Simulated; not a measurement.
# CaSiAu: under pressure

How does CaSiAu compress? Cell and atoms are relaxed at 2 pressures between -2 and 2 GPa.

Method: DFT PBE, scalar-relativistic, plane waves, PAW.

**1. Starting point**

Symmetry: P-6m2, No. 187, hexagonal system. Conventional cell: a = 4.328 Å, b = 4.328 Å, c = 3.942 Å, α = 90.00°, β = 90.00°, γ = 120.00°. Around Ca (site symmetry -6m2) lie 6 Si at 3.18 Å and 6 Au at 3.18 Å. Si (site symmetry -6m2) is surrounded by 3 Au at 2.50 Å and 6 Ca at 3.18 Å. Around Au (site symmetry -6m2) lie 3 Si at 2.50 Å.

Coordinates:

```cif
data_structure
_symmetry_space_group_name_H-M 'P-6m2'
_symmetry_Int_Tables_number 187
_cell_length_a 4.3276
_cell_length_b 4.3276
_cell_length_c 3.9425
_cell_angle_alpha 90.000
_cell_angle_beta 90.000
_cell_angle_gamma 120.000
_cell_volume 63.94
loop_
_atom_site_label
_atom_site_type_symbol
_atom_site_symmetry_multiplicity
_atom_site_Wyckoff_symbol
_atom_site_fract_x
_atom_site_fract_y
_atom_site_fract_z
_atom_site_occupancy
Ca1 Ca 1 a 0.00000 0.00000 0.00000 1
Si1 Si 1 f 0.66667 0.33333 0.50000 1
Au1 Au 1 d 0.33333 0.66667 0.50000 1
```

Source of the structure: the Materials Project (structure only).

(A quick probe on a coarse mesh, which set the mesh and smearing, is not shown.)

**3. Full relaxation**

input.yaml reads:

```yaml
crystal:
  lattice:
    - [4.3275936236, 0.0, 0.0]
    - [-2.1637968118, 3.7478060153, 0.0]
    - [0.0, 0.0, 3.94249516]
  atoms:
    - { symbol: Ca, position: [0.33333333, 0.66666667, 0.0] }
    - { symbol: Si, position: [0.0, 0.0, 0.5] }
    - { symbol: Au, position: [0.66666667, 0.33333333, 0.5] }
basis:
  ecutwfc: 420
kpoints:
  mp_grid: { grid: [12, 12, 10] }
hamiltonian:
  xc: pbe
scf:
  occupations: { method: gaussian, width: 0.1 }
output:
  forces: true
  stress: true
  eigenvalues: true
relax:
  adjacent_minimum: "off"
  f_tol: 0.005
  max_steps: 80
  cell: { stress_tol: 0.05 }
```

Command:

```console
dft run input.yaml --threads 1 --pin off --max-ram 1331MiB --backend cpu --events-out ev --progress --plain --runs-dir out
```

Further runs follow: relaxing at -2 GPa; 2 GPa.

Q: Predict the outcome of this session. Wanted: relaxed cell; volume; formation energy.

As calculated:

```
                                                               quantity                                                                       value
                                                           relaxed cell  a = 4.349 Å, b = 4.349 Å, c = 3.972 Å, α = 90.00°, β = 90.00°, γ = 120.00°
                                                   space group (0.01 Å)                                                             P-6m2 (No. 187)
                                                                 volume                                                               21.69 Å³/atom
formation energy (elements from runs with the same settings, not shown)                                                               -0.66 eV/atom
                                                        volume at 2 GPa                                                 20.63 Å³/atom, V/V0 = 0.951
```

In words: Relaxation raised the volume by 1.8 %. At 2 GPa the crystal has lost 4.9 % of its volume. The cell gives way unevenly: a +0.6 %, b +0.6 %, c -6.1 %. Other structures may take over in this range; these runs cannot find them. The runs treat Au without spin-orbit coupling.

Run times: 4 timed runs behind this (inputs of 3 atoms) took 4.8 s to 4.1 min of wall time each, on one thread (processor not recorded). Of these: PBE single point, 4.8 s; PBE cell relaxation, 1.9 min. The times give a sense of scale, and aren't a controlled comparison. The program was a development build.
